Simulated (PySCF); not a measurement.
**C₃H₁₀Si₂: core binding energies at several levels of theory**

Aim: compute the core binding energies of C₃H₁₀Si₂ (`C=C[Si@@H](C)[SiH3]`) at several levels, and see how far they spread and what each costs.

The runs use PySCF 2.14.0, with density-fitted response routines of our own; the level of theory stands in each step. All values are computed, except where a source is named. Atoms are numbered from 0 throughout.

### Step 1. The molecule as given

15 atoms, charge 0, multiplicity 1; geometry from: PBE0-D3(BJ)/def2-SVP.

Bonds of the start (Å): C0–C1 1.34, C1–Si2 1.87, Si2–C3 1.88, Si2–Si4 2.35, C0–H5 1.10, C0–H6 1.10, C1–H7 1.10, Si2–H8 1.50, C3–H9 1.10, C3–H10 1.10, C3–H11 1.10, Si4–H12 1.50, Si4–H13 1.50, Si4–H14 1.50.

### Step 2. X-ray photoelectron lines: SCAN, X2C

The job: settings as JSON, then the geometry in Å.

```
{"job": {"kind": "xps"}, "charge": 0, "multiplicity": 1}
C     -1.866413    -1.736088    -0.399474
C     -1.118920    -0.932929     0.366813
Si    -0.042784     0.449507    -0.296809
C     -0.398585     2.078867     0.580459
Si     2.214086    -0.124437     0.024809
H     -1.907575    -1.618265    -1.488433
H     -2.470856    -2.547508     0.021790
H     -1.122451    -1.107370     1.452031
H     -0.303848     0.575748    -1.767906
H     -1.448619     2.378687     0.440429
H      0.245203     2.882855     0.191064
H     -0.208443     1.986488     1.661186
H      2.480469    -0.330196     1.485519
H      2.569873    -1.385968    -0.696601
H      3.121281     0.966751    -0.456567
```

Method: delta-SCF UKS SCAN, pcX-2 on the ionised atom, pcseg-1 elsewhere, spin-free X2C.

Started as:

```console
$ OMP_NUM_THREADS=1 python probes_run.py task.json out
```

One launch serves the whole session: the jobs run in the order shown.

The log of the run:

```text
ground state, core basis on atom 0 (C), 159 functions
  cycle   1  E = -700.27437077  |g| = 5.11e-01
  cycle   2  E = -700.21556567  |g| = 6.66e-01
  cycle   3  E = -700.34499781  |g| = 6.80e-02
  cycle   4  E = -700.34562811  |g| = 5.79e-02
  cycle   5  E = -700.34652204  |g| = 1.08e-02
  cycle   6  E = -700.34656217  |g| = 2.05e-03
  cycle   7  E = -700.34656342  |g| = 5.28e-04
  cycle   8  E = -700.34656206  |g| = 3.05e-04
  E(ground) = -700.41554894 Eh
hole in C 1s of atom 0
  cycle   1  E = -689.09191442  |g| = 1.50e+00
  cycle   2  E = -687.63534409  |g| = 2.04e+00
  cycle   3  E = -689.48136522  |g| = 5.44e-01
  cycle   4  E = -689.59273176  |g| = 3.82e-01
  cycle   5  E = -689.67284148  |g| = 1.27e-01
  cycle   6  E = -689.68057827  |g| = 3.16e-02
  cycle   7  E = -689.68129399  |g| = 8.50e-03
  cycle   8  E = -689.68135948  |g| = 4.21e-03
  cycle   9  E = -689.68137414  |g| = 2.54e-03
  cycle  10  E = -689.68138393  |g| = 1.08e-03
  cycle  11  E = -689.68138583  |g| = 5.04e-04
  cycle  12  E = -689.68138619  |g| = 1.74e-04
  E(ion) = -689.74929487 Eh   <S^2> = 0.7915   hole on atom = 1.000   binding energy = 290.244 eV
ground state, core basis on atom 1 (C), 159 functions
  cycle   1  E = -700.34669908  |g| = 6.23e-02
  cycle   2  E = -700.34581176  |g| = 6.45e-02
  cycle   3  E = -700.34650061  |g| = 3.94e-02
  cycle   4  E = -700.34693642  |g| = 3.84e-03
  cycle   5  E = -700.34694284  |g| = 5.75e-04
  cycle   6  E = -700.34694139  |g| = 2.21e-04
  E(ground) = -700.41611994 Eh
hole in C 1s of atom 1
  cycle   1  E = -689.10231043  |g| = 1.51e+00
  cycle   2  E = -686.81188630  |g| = 2.19e+00
  cycle   3  E = -689.40306926  |g| = 6.19e-01
  cycle   4  E = -689.59716927  |g| = 4.23e-01
  cycle   5  E = -689.67348648  |g| = 1.80e-01
  cycle   6  E = -689.69024181  |g| = 2.47e-02
  cycle   7  E = -689.69072904  |g| = 9.37e-03
  cycle   8  E = -689.69087259  |g| = 5.22e-03
  cycle   9  E = -689.69095455  |g| = 3.81e-03
  cycle  10  E = -689.69100683  |g| = 2.11e-03
  cycle  11  E = -689.69102442  |g| = 1.05e-03
  cycle  12  E = -689.69102646  |g| = 5.31e-04
  cycle  13  E = -689.69102844  |g| = 2.24e-04
  E(ion) = -689.75869548 Eh   <S^2> = 0.8229   hole on atom = 1.000   binding energy = 290.003 eV
ground state, core basis on atom 2 (Si), 170 functions
  cycle   1  E = -700.44065307  |g| = 2.86e-01
  cycle   2  E = -700.44031811  |g| = 5.12e-02
  cycle   3  E = -700.43851942  |g| = 9.08e-02
  cycle   4  E = -700.44083212  |g| = 1.30e-02
  cycle   5  E = -700.44086829  |g| = 1.46e-03
  cycle   6  E = -700.44087087  |g| = 1.86e-04
  E(ground) = -700.46780077 Eh
hole in Si 1s of atom 2
  cycle   1  E = -631.52449566  |g| = 4.35e+00
  cycle   2  E = -631.45103640  |g| = 2.22e+00
  cycle   3  E = -631.97628328  |g| = 9.60e-01
  cycle   4  E = -632.46679082  |g| = 4.63e-01
  cycle   5  E = -632.56920278  |g| = 2.31e-01
  cycle   6  E = -632.59957908  |g| = 3.63e-02
  cycle   7  E = -632.60012123  |g| = 1.66e-02
  cycle   8  E = -632.60027250  |g| = 6.41e-03
  cycle   9  E = -632.60029661  |g| = 1.52e-03
  cycle  10  E = -632.60029760  |g| = 6.41e-04
  cycle  11  E = -632.60029797  |g| = 2.25e-04
  E(ion) = -632.63491832 Eh   <S^2> = 0.7525   hole on atom = 1.000   binding energy = 1845.827 eV
hole in Si 2p of atom 2
  cycle   1  E = -696.18348289  |g| = 1.24e+00
  cycle   2  E = -695.88531439  |g| = 1.23e+00
  cycle   3  E = -696.42282558  |g| = 3.92e-01
  cycle   4  E = -696.49978681  |g| = 2.01e-01
  cycle   5  E = -696.51985031  |g| = 7.25e-02
  cycle   6  E = -696.52297336  |g| = 1.61e-02
  cycle   7  E = -696.52311115  |g| = 5.94e-03
  cycle   8  E = -696.52313182  |g| = 1.54e-03
  cycle   9  E = -696.52313438  |g| = 9.40e-04
  cycle  10  E = -696.52313385  |g| = 1.65e-04
  E(ion) = -696.56181522 Eh   <S^2> = 0.7523   hole on atom = 1.002   binding energy = 106.287 eV
  2p3/2 = 106.069 eV   2p1/2 = 106.692 eV
ground state, core basis on atom 3 (C), 159 functions
  cycle   1  E = -700.34537543  |g| = 6.00e-02
  cycle   2  E = -700.34533161  |g| = 2.67e-02
  cycle   3  E = -700.34541717  |g| = 2.05e-02
  cycle   4  E = -700.34553249  |g| = 3.16e-03
  cycle   5  E = -700.34553683  |g| = 3.33e-04
  E(ground) = -700.41406043 Eh
hole in C 1s of atom 3
  cycle   1  E = -689.11049387  |g| = 1.50e+00
  cycle   2  E = -688.47182848  |g| = 1.77e+00
  cycle   3  E = -689.62844624  |g| = 3.45e-01
  cycle   4  E = -689.65604019  |g| = 2.16e-01
  cycle   5  E = -689.68207578  |g| = 7.76e-02
  cycle   6  E = -689.68515156  |g| = 2.67e-02
  cycle   7  E = -689.68553136  |g| = 6.28e-03
  cycle   8  E = -689.68555603  |g| = 2.52e-03
  cycle   9  E = -689.68556059  |g| = 8.33e-04
  cycle  10  E = -689.68556132  |g| = 3.72e-04
  E(ion) = -689.75275262 Eh   <S^2> = 0.7673   hole on atom = 1.000   binding energy = 290.109 eV
ground state, core basis on atom 4 (Si), 170 functions
  cycle   1  E = -700.43705935  |g| = 2.86e-01
  cycle   2  E = -700.43712060  |g| = 3.15e-02
  cycle   3  E = -700.43707527  |g| = 2.51e-02
  cycle   4  E = -700.43718430  |g| = 9.18e-03
  cycle   5  E = -700.43720792  |g| = 2.21e-03
  cycle   6  E = -700.43720957  |g| = 3.07e-04
  E(ground) = -700.46413848 Eh
hole in Si 1s of atom 4
  cycle   1  E = -631.52341627  |g| = 4.35e+00
  cycle   2  E = -631.54102336  |g| = 2.14e+00
  cycle   3  E = -632.11890827  |g| = 8.17e-01
  cycle   4  E = -632.51538949  |g| = 3.44e-01
  cycle   5  E = -632.57342488  |g| = 1.89e-01
  cycle   6  E = -632.59189777  |g| = 7.34e-02
  cycle   7  E = -632.59448092  |g| = 2.45e-02
  cycle   8  E = -632.59483149  |g| = 5.48e-03
  cycle   9  E = -632.59484598  |g| = 2.44e-03
  cycle  10  E = -632.59485021  |g| = 7.00e-04
  cycle  11  E = -632.59485015  |g| = 2.69e-04
  E(ion) = -632.62961064 Eh   <S^2> = 0.7527   hole on atom = 1.000   binding energy = 1845.872 eV
hole in Si 2p of atom 4
  cycle   1  E = -696.18157828  |g| = 1.23e+00
  cycle   2  E = -696.02176292  |g| = 1.09e+00
  cycle   3  E = -696.46496636  |g| = 2.69e-01
  cycle   4  E = -696.50650389  |g| = 1.31e-01
  cycle   5  E = -696.51365575  |g| = 7.27e-02
  cycle   6  E = -696.51665831  |g| = 2.11e-02
  cycle   7  E = -696.51690616  |g| = 4.13e-03
  cycle   8  E = -696.51691764  |g| = 1.31e-03
  cycle   9  E = -696.51691761  |g| = 5.22e-04
  cycle  10  E = -696.51691750  |g| = 3.22e-04
  E(ion) = -696.55565829 Eh   <S^2> = 0.7529   hole on atom = 1.002   binding energy = 106.355 eV
  2p3/2 = 106.159 eV   2p1/2 = 106.782 eV
```

It took 56 s on 1 thread of Arm Neoverse V1, shared host; peak memory 0.67 GiB.

Binding energies by hole, beside the orbital energy of the ground state; the difference holds orbital relaxation and, for a density functional, its self-interaction error:

| hole | stands for | environment | ΔSCF (eV; 2p as the shell's mean) | −ε (eV) | ⟨S²⟩ |
| --- | --- | --- | --- | --- | --- |
| C1s on C0 | C0 | terminal =CH2 carbon | 290.24 | 273.9 | 0.792 |
| C1s on C1 | C1 | alkene CH | 290.00 | 273.6 | 0.823 |
| Si1s on Si2 | Si2 | silicon bonded to 2 C, Si, H | 1845.83 | 1793.1 | 0.752 |
| Si2p on Si2 | Si2 | silicon bonded to 2 C, Si, H | 106.28 | 95.9 | 0.752 |
| C1s on C3 | C3 | methyl carbon bonded to Si | 290.11 | 273.4 | 0.767 |
| Si1s on Si4 | Si4 | silicon bonded to Si, 3 H | 1845.87 | 1793.0 | 0.753 |
| Si2p on Si4 | Si4 | silicon bonded to Si, 3 H | 106.37 | 95.9 | 0.753 |

With the spin-orbit splitting: Si2 2p3/2 106.07, 2p1/2 106.69 eV; Si4 2p3/2 106.16, 2p1/2 106.78 eV. The table gives each 2p level as the mean over the whole 2p shell (two parts 2p3/2, one part 2p1/2), which differs a little from the single hole in the log.

### Step 3. Core holes by ΔSCF: B3LYP, X2C

The job, as its differences from that of step 2:

```diff
@@ -1,2 +1,2 @@
-{"job": {"kind": "xps"}, "charge": 0, "multiplicity": 1}
+{"job": {"kind": "xps", "xc": "B3LYP"}, "charge": 0, "multiplicity": 1}
 C     -1.866413    -1.736088    -0.399474
```

Level: delta-SCF UKS B3LYP, pcX-2 on the ionised atom, pcseg-1 elsewhere, spin-free X2C.

The log of the run:

```text
ground state, core basis on atom 0 (C), 159 functions
  cycle   1  E = -700.42560160  |g| = 4.19e-01
  cycle   2  E = -700.40364206  |g| = 5.00e-01
  cycle   3  E = -700.47317682  |g| = 3.12e-02
  cycle   4  E = -700.47323473  |g| = 3.13e-02
  cycle   5  E = -700.47349283  |g| = 5.51e-03
  cycle   6  E = -700.47350359  |g| = 7.84e-04
  cycle   7  E = -700.47350250  |g| = 2.43e-04
  E(ground) = -700.47370679 Eh
hole in C 1s of atom 0
  cycle   1  E = -689.22214001  |g| = 1.51e+00
  cycle   2  E = -688.04437756  |g| = 1.98e+00
  cycle   3  E = -689.67208002  |g| = 4.46e-01
  cycle   4  E = -689.75119732  |g| = 2.88e-01
  cycle   5  E = -689.79759691  |g| = 8.80e-02
  cycle   6  E = -689.80119848  |g| = 1.70e-02
  cycle   7  E = -689.80141903  |g| = 4.01e-03
  cycle   8  E = -689.80143939  |g| = 2.01e-03
  cycle   9  E = -689.80144613  |g| = 1.28e-03
  cycle  10  E = -689.80145012  |g| = 4.06e-04
  E(ion) = -689.80159737 Eh   <S^2> = 0.7713   hole on atom = 1.000   binding energy = 290.403 eV
ground state, core basis on atom 1 (C), 159 functions
  cycle   1  E = -700.47353124  |g| = 4.25e-02
  cycle   2  E = -700.47340596  |g| = 2.67e-02
  cycle   3  E = -700.47342417  |g| = 2.53e-02
  cycle   4  E = -700.47358995  |g| = 2.44e-03
  cycle   5  E = -700.47359054  |g| = 1.86e-04
  E(ground) = -700.47392211 Eh
hole in C 1s of atom 1
  cycle   1  E = -689.23387002  |g| = 1.52e+00
  cycle   2  E = -688.46619410  |g| = 1.88e+00
  cycle   3  E = -689.75473598  |g| = 3.54e-01
  cycle   4  E = -689.79747885  |g| = 1.74e-01
  cycle   5  E = -689.81198064  |g| = 3.90e-02
  cycle   6  E = -689.81290922  |g| = 9.19e-03
  cycle   7  E = -689.81298711  |g| = 4.29e-03
  cycle   8  E = -689.81302332  |g| = 2.48e-03
  cycle   9  E = -689.81304476  |g| = 1.26e-03
  cycle  10  E = -689.81304923  |g| = 4.69e-04
  E(ion) = -689.81328815 Eh   <S^2> = 0.7766   hole on atom = 1.000   binding energy = 290.091 eV
ground state, core basis on atom 2 (Si), 170 functions
  cycle   1  E = -700.53927498  |g| = 1.63e-01
  cycle   2  E = -700.53935201  |g| = 3.38e-02
  cycle   3  E = -700.53939085  |g| = 2.05e-02
  cycle   4  E = -700.53945708  |g| = 5.22e-03
  cycle   5  E = -700.53946257  |g| = 1.33e-03
  cycle   6  E = -700.53946394  |g| = 2.10e-04
  E(ground) = -700.53956922 Eh
hole in Si 1s of atom 2
  cycle   1  E = -631.66146109  |g| = 4.39e+00
  cycle   2  E = -631.83180598  |g| = 2.10e+00
  cycle   3  E = -632.40862795  |g| = 7.57e-01
  cycle   4  E = -632.68084986  |g| = 3.57e-01
  cycle   5  E = -632.74436511  |g| = 1.52e-01
  cycle   6  E = -632.75648769  |g| = 1.73e-02
  cycle   7  E = -632.75660781  |g| = 8.79e-03
  cycle   8  E = -632.75665473  |g| = 7.04e-04
  cycle   9  E = -632.75665425  |g| = 3.41e-04
  E(ion) = -632.75671084 Eh   <S^2> = 0.7518   hole on atom = 1.000   binding energy = 1844.466 eV
hole in Si 2p of atom 2
  cycle   1  E = -696.29046422  |g| = 1.24e+00
  cycle   2  E = -696.16538396  |g| = 1.11e+00
  cycle   3  E = -696.58818179  |g| = 2.74e-01
  cycle   4  E = -696.62440947  |g| = 1.39e-01
  cycle   5  E = -696.63368720  |g| = 4.73e-02
  cycle   6  E = -696.63488868  |g| = 8.70e-03
  cycle   7  E = -696.63493352  |g| = 8.90e-04
  cycle   8  E = -696.63493294  |g| = 4.11e-04
  E(ion) = -696.63498362 Eh   <S^2> = 0.7521   hole on atom = 1.002   binding energy = 106.249 eV
  2p3/2 = 106.057 eV   2p1/2 = 106.676 eV
ground state, core basis on atom 3 (C), 159 functions
  cycle   1  E = -700.47211830  |g| = 4.26e-02
  cycle   2  E = -700.47210909  |g| = 1.56e-02
  cycle   3  E = -700.47213228  |g| = 1.32e-02
  cycle   4  E = -700.47218232  |g| = 1.89e-03
  cycle   5  E = -700.47218278  |g| = 3.57e-04
  E(ground) = -700.47222102 Eh
hole in C 1s of atom 3
  cycle   1  E = -689.24142954  |g| = 1.51e+00
  cycle   2  E = -688.75606978  |g| = 1.70e+00
  cycle   3  E = -689.77681329  |g| = 2.64e-01
  cycle   4  E = -689.80085154  |g| = 1.13e-01
  cycle   5  E = -689.80739421  |g| = 3.98e-02
  cycle   6  E = -689.80817442  |g| = 1.20e-02
  cycle   7  E = -689.80825335  |g| = 2.34e-03
  cycle   8  E = -689.80825882  |g| = 8.86e-04
  cycle   9  E = -689.80825862  |g| = 3.14e-04
  E(ion) = -689.80834770 Eh   <S^2> = 0.7598   hole on atom = 1.000   binding energy = 290.179 eV
ground state, core basis on atom 4 (Si), 170 functions
  cycle   1  E = -700.53607359  |g| = 1.62e-01
  cycle   2  E = -700.53615309  |g| = 3.04e-02
  cycle   3  E = -700.53618677  |g| = 1.61e-02
  cycle   4  E = -700.53622307  |g| = 2.99e-03
  cycle   5  E = -700.53622505  |g| = 5.33e-04
  cycle   6  E = -700.53622352  |g| = 1.69e-04
  E(ground) = -700.53633307 Eh
hole in Si 1s of atom 4
  cycle   1  E = -631.66183573  |g| = 4.39e+00
  cycle   2  E = -632.00824102  |g| = 2.00e+00
  cycle   3  E = -632.57367803  |g| = 5.58e-01
  cycle   4  E = -632.71917222  |g| = 2.27e-01
  cycle   5  E = -632.74782256  |g| = 8.85e-02
  cycle   6  E = -632.75180703  |g| = 2.29e-02
  cycle   7  E = -632.75205134  |g| = 8.49e-03
  cycle   8  E = -632.75209314  |g| = 7.42e-04
  cycle   9  E = -632.75209267  |g| = 1.91e-04
  E(ion) = -632.75219537 Eh   <S^2> = 0.7519   hole on atom = 1.000   binding energy = 1844.500 eV
hole in Si 2p of atom 4
  cycle   1  E = -696.28955282  |g| = 1.22e+00
  cycle   2  E = -696.29674703  |g| = 9.79e-01
  cycle   3  E = -696.61169809  |g| = 1.60e-01
  cycle   4  E = -696.62451209  |g| = 8.72e-02
  cycle   5  E = -696.62827284  |g| = 3.48e-02
  cycle   6  E = -696.62890717  |g| = 9.64e-03
  cycle   7  E = -696.62895782  |g| = 9.42e-04
  cycle   8  E = -696.62895883  |g| = 3.90e-04
  E(ion) = -696.62903596 Eh   <S^2> = 0.7527   hole on atom = 1.002   binding energy = 106.323 eV
  2p3/2 = 106.124 eV   2p1/2 = 106.742 eV
```

Run time: 64 s. Hardware: 1 thread of Arm Neoverse V1, shared host; peak memory 0.74 GiB.

Binding energies by hole, beside the orbital energy of the ground state; the difference holds orbital relaxation and, for a density functional, its self-interaction error:

| hole | stands for | environment | ΔSCF (eV; 2p as the shell's mean) | −ε (eV) | ⟨S²⟩ |
| --- | --- | --- | --- | --- | --- |
| C1s on C0 | C0 | terminal =CH2 carbon | 290.40 | 277.3 | 0.771 |
| C1s on C1 | C1 | alkene CH | 290.09 | 276.9 | 0.777 |
| Si1s on Si2 | Si2 | silicon bonded to 2 C, Si, H | 1844.47 | 1802.6 | 0.752 |
| Si2p on Si2 | Si2 | silicon bonded to 2 C, Si, H | 106.26 | 98.5 | 0.752 |
| C1s on C3 | C3 | methyl carbon bonded to Si | 290.18 | 276.7 | 0.760 |
| Si1s on Si4 | Si4 | silicon bonded to Si, 3 H | 1844.50 | 1802.5 | 0.752 |
| Si2p on Si4 | Si4 | silicon bonded to Si, 3 H | 106.33 | 98.5 | 0.753 |

With the spin-orbit splitting: Si2 2p3/2 106.06, 2p1/2 106.68 eV; Si4 2p3/2 106.12, 2p1/2 106.74 eV. The table gives each 2p level as the mean over the whole 2p shell (two parts 2p3/2, one part 2p1/2), which differs a little from the single hole in the log.

(Continued in part 2 of 4.)
